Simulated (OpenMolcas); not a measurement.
# A workflow on PbSe (SMILES [Se][Pb])

Aim: a single-point energy (singlet PbSe, HF/ANO-RCC-VDZP), then the energy (singlet PbSe, CASSCF(8,8)/ANO-RCC-VDZP), then a single-point energy (singlet PbSe, CASPT2(8,8)/ANO-RCC-VDZP), then the energy (doublet PbSe+, CASPT2(7,8)/ANO-RCC-VDZP) of PbSe. 

Program for the calculation: OpenMolcas 26.06.

### 1 The system as given

PbSe has 2 atoms, charge 0, and is taken as a singlet. SMILES: `[Se][Pb]`. Geometry: relaxed at PBE0-D4/def2-TZVP.

Bond lengths: Se1–Pb2 2.402 Å.

### 2 The energy at HF/ANO-RCC-VDZP (DKH2, RICD fitting) (run 1)

Input file step1.input:

```
* PbSe Hartree-Fock
>>> EXPORT MOLCAS_PRINT=2
&GATEWAY
Coord
2
angstrom
Se       0.000000       0.000000      -0.004980
Pb       0.000000       0.000000       2.397170
Basis=ANO-RCC-VDZP
Group=NoSym
RICD
&SEWARD
&SCF
PrOrbitals=0
```

Command:

```bash
$ export MOLCAS_MEM=1860
$ pymolcas step1.input > step1.log
```

Output, cut to the lines that bear on the results:

```text
--- Start Module: gateway ---
[...]
--- Stop Module: gateway /rc=_RC_ALL_IS_WELL_ ---
[...]
--- Start Module: seward ---
[...]
      Basis functions           95
--- Stop Module: seward /rc=_RC_ALL_IS_WELL_ ---
[...]
--- Start Module: scf ---
[...]
       Convergence after  12 Iterations
[...]
::    Total SCF energy                             -23289.7416733422
[...]
      Total spin, S                                     0.0000000000
[...]
      Total electronic charge=  116.000000
      Total            charge=   -0.000000
[...]
      Dipole Moment (debye):
      Origin of the operator (angstrom)=    0.0000    0.0000    1.7304
                   X=  3.0452E-11               Y= -2.0343E-11               Z=  4.7105E+00           Total=  4.7105E+00
      Quadrupole Moment (debye*angstrom):
[...]
--- Stop Module: scf /rc=_RC_ALL_IS_WELL_ ---
[...]
```

Wall time 59 s (1 thread of Arm Neoverse V2, shared host); peak memory 0.75 GiB.

### 3 The energy at CASSCF(8,8)/ANO-RCC-VDZP (DKH2, RICD fitting) (run 2)

Input file step2.input:

```
* PbSe CASSCF
>>> EXPORT MOLCAS_PRINT=2

&GATEWAY
 Coord
 2
 angstrom
 Se       0.000000       0.000000      -0.004980
 Pb       0.000000       0.000000       2.397170
 Basis=ANO-RCC-VDZP
 Group=NoSym
 RICD

&SEWARD

&RASSCF
 FileOrb=$CurrDir/step1.ScfOrb
 Spin=1
 Nactel=8 0 0
 Inactive=54
 Ras2=8
 OrbListing=Nothing
 OrbAppear=Compact
```

Command:

```bash
$ export MOLCAS_MEM=1860
$ pymolcas step2.input > step2.log
```

Output, cut to the lines that bear on the results:

```text
--- Start Module: gateway ---
[...]
--- Stop Module: gateway /rc=_RC_ALL_IS_WELL_ ---
[...]
--- Start Module: seward ---
[...]
      Basis functions           95
--- Stop Module: seward /rc=_RC_ALL_IS_WELL_ ---
[...]
--- Start Module: rasscf ---
[...]
      Number of active orbitals                  8
[...]
      Spin quantum number                      0.0
[...]
      Active orbitals                            8
[...]
      Number of CSFs                          1764
[...]
      Number of root(s) required                 1
[...]
      Convergence after 17 iterations
[...]
      printout of CI-coefficients larger than  0.05 for root  1
      energy=  -23289.815473
      conf/sym  11111111     Coeff  Weight
             1  22220000  -0.95470 0.91144
            20  22200200   0.11796 0.01391
            29  22udud00  -0.10670 0.01138
            42  2u2d0ud0   0.07051 0.00497
            58  22022000   0.11796 0.01391
            71  2ud2u0d0  -0.07051 0.00497
[...]
      Natural orbitals and occupation numbers for root  1
      sym 1:   1.989217   1.955765   1.934361   1.934361   0.067604   0.067604   0.041918   0.009168
      ************************************************************************************************************************
      *                                                    Final results                                                     *
[...]
::    RASSCF root number  1 Total energy: -23289.81547323
[...]
      Total electronic charge=  116.000000
      Total            charge=   -0.000000
[...]
      Dipole Moment (debye):
      Origin of the operator (angstrom)=    0.0000    0.0000    1.7304
                   X=  3.5000E-09               Y=  1.3192E-09               Z=  2.7947E+00           Total=  2.7947E+00
      Quadrupole Moment (debye*angstrom):
[...]
--- Stop Module: rasscf /rc=_RC_ALL_IS_WELL_ ---
[...]
```

Wall time 66 s (1 thread of Arm Neoverse V2, shared host); peak memory 0.76 GiB.

### 4 The energy at CASPT2(8,8)/ANO-RCC-VDZP (DKH2, RICD fitting, ipea shift 0.25 Eh, pt2 variant SS) (run 3)

Input file step3.inp:

```
&GATEWAY
  COORD
  2
  angstrom
  Se       0.000000       0.000000      -0.004980
  Pb       0.000000       0.000000       2.397170
  BASIS
  ANO-RCC-VDZP
  GROUP
  NoSym
  RICD

&SEWARD

&RASSCF
  FILEORB
  $CurrDir/step2.RasOrb
  SPIN
  1
  NACTEL
  8 0 0
  INACTIVE
  54
  RAS2
  8
  ORBLISTING
  Nothing
  ORBAPPEAR
  Compact

&CASPT2
  IMAGINARY
  0.2
```

Command:

```bash
$ export MOLCAS_MEM=1860
$ pymolcas step3.inp > step3.log
```

Output, cut to the lines that bear on the results:

```text
--- Start Module: gateway ---
[...]
--- Stop Module: gateway /rc=_RC_ALL_IS_WELL_ ---
[...]
      Basis functions           95
[...]
--- Start Module: rasscf ---
[...]
      Number of active orbitals                  8
[...]
      Spin quantum number                      0.0
[...]
      Active orbitals                            8
[...]
      Number of CSFs                          1764
[...]
      Number of root(s) required                 1
[...]
      Convergence after  6 iterations
[...]
      printout of CI-coefficients larger than  0.05 for root  1
      energy=  -23289.815473
      conf/sym  11111111     Coeff  Weight
             1  22220000  -0.95469 0.91144
            20  22200200   0.11795 0.01391
            29  22udud00  -0.10669 0.01138
            42  2u2d0ud0   0.07051 0.00497
            58  22022000   0.11795 0.01391
            71  2ud2u0d0  -0.07051 0.00497
[...]
      Natural orbitals and occupation numbers for root  1
      sym 1:   1.989215   1.955759   1.934365   1.934365   0.067602   0.067602   0.041924   0.009169
      ************************************************************************************************************************
      *                                                    Final results                                                     *
[...]
::    RASSCF root number  1 Total energy: -23289.81547323
[...]
      Total electronic charge=  116.000000
      Total            charge=   -0.000000
[...]
      Dipole Moment (debye):
      Origin of the operator (angstrom)=    0.0000    0.0000    1.7304
                   X=  5.6918E-09               Y= -4.6002E-09               Z=  2.7952E+00           Total=  2.7952E+00
      Quadrupole Moment (debye*angstrom):
[...]
--- Stop Module: rasscf /rc=_RC_ALL_IS_WELL_ ---
[...]
--- Start Module: caspt2 ---
[...]
      E2 (Variational):          -0.4643686214
      Total energy:          -23290.2798418506
[...]
      Reference weight:           0.88387
[...]
::    CASPT2 Root  1     Total energy: -23290.27984185
[...]
--- Stop Module: caspt2 /rc=_RC_ALL_IS_WELL_ ---
[...]
```

Wall time 60 s (1 thread of Arm Neoverse V2, shared host); peak memory 0.76 GiB.

### 5 The doublet cation: a single-point energy at CASPT2(7,8)/ANO-RCC-VDZP (DKH2, RICD fitting, ipea shift 0.25 Eh, pt2 variant SS) (run 4)

Input file step4.input:

```
&GATEWAY
  Coord
  2
  angstrom
  Se       0.000000       0.000000      -0.004980
  Pb       0.000000       0.000000       2.397170
  Basis=ANO-RCC-VDZP
  Group=NoSym
  RICD

&SEWARD

&RASSCF
  FileOrb=$CurrDir/step2.RasOrb
  Spin=2
  Nactel=7 0 0
  Inactive=54
  Ras2=8
  OrbListing=Nothing
  OrbAppear=Compact

&CASPT2
  Imaginary=0.2
```

Command:

```bash
$ export MOLCAS_MEM=1860
$ pymolcas step4.input > step4.log
```

Output, cut to the lines that bear on the results:

```text
--- Start Module: gateway ---
[...]
--- Stop Module: gateway /rc=_RC_ALL_IS_WELL_ ---
[...]
      Basis functions           95
[...]
--- Start Module: rasscf ---
[...]
      Number of active orbitals                  8
[...]
      Spin quantum number                      0.5
[...]
      Active orbitals                            8
[...]
      Number of CSFs                          2352
[...]
      Number of root(s) required                 1
[...]
      Convergence after 29 iterations
[...]
      printout of CI-coefficients larger than  0.05 for root  1
      energy=  -23289.521950
      conf/sym  11111111     Coeff  Weight
             1  222u0000  -0.97665 0.95385
           117  220u2000  -0.06762 0.00457
           173  202u0020  -0.06955 0.00484
           790  2uuud0d0  -0.06214 0.00386
      Natural orbitals and occupation numbers for root  1
      sym 1:   1.989843   1.958714   1.970040   0.997136   0.028889   0.015870   0.025538   0.013970
      ************************************************************************************************************************
      *                                                    Final results                                                     *
[...]
::    RASSCF root number  1 Total energy: -23289.52194990
[...]
      Total electronic charge=  115.000000
      Total            charge=    1.000000
[...]
      Dipole Moment (debye):
      Origin of the operator (angstrom)=    0.0000    0.0000    1.7304
                   X= -7.9086E-09               Y=  1.8572E-09               Z=  1.5558E+00           Total=  1.5558E+00
      Center of Charge (angstrom)
[...]
--- Stop Module: rasscf /rc=_RC_ALL_IS_WELL_ ---
[...]
--- Start Module: caspt2 ---
[...]
      E2 (Variational):          -0.4344851582
      Total energy:          -23289.9564350546
[...]
      Reference weight:           0.89350
[...]
::    CASPT2 Root  1     Total energy: -23289.95643505
[...]
--- Stop Module: caspt2 /rc=_RC_ALL_IS_WELL_ ---
[...]
```

Wall time 68 s (1 thread of Arm Neoverse V2, shared host); peak memory 0.75 GiB.

### 6 Overview of the runs

| run | level | active rule | inactive | partner | energy (Eh) | dipole moment (D) of the reference | wall time |
| --- | --- | --- | --- | --- | --- | --- | --- |
| 1 | HF/ANO-RCC-VDZP (DKH2, RICD fitting) | – | – | base | -23289.741673 | 4.71 | 59 s |
| 2 | CASSCF(8,8)/ANO-RCC-VDZP (DKH2, RICD fitting) | frontier window | 54 | base | -23289.815473 | 2.79 | 66 s |
| 3 | CASPT2(8,8)/ANO-RCC-VDZP (DKH2, RICD fitting, ipea shift 0.25 Eh, pt2 variant SS) | frontier window | 54 | base | -23290.279842 | 2.80 | 60 s |
| 4 | CASPT2(7,8)/ANO-RCC-VDZP (DKH2, RICD fitting, ipea shift 0.25 Eh, pt2 variant SS) | frontier window | 54 | cation | – | – | 68 s |

### 7 Summary of results

```
                                                       quantity            value
                  run 3, CASPT2(8,8)/ANO-RCC-VDZP: total energy  -23290.27984 Eh
run 3, CASPT2(8,8)/ANO-RCC-VDZP: dipole moment (CASSCF density)           2.80 D
```

What this shows: Below the HF energy at the same shape and in the same basis (ANO-RCC-VDZP): CASSCF(8,8) -73.8 mEh; CASPT2(8,8) -538.2 mEh. Active-space methods hold only the correlation inside their space unless a perturbation or CI step follows. All runs together took 4.2 min, the longest 68 s. 1 of the 4 runs ended normally but are set aside, since settings or state are in doubt.
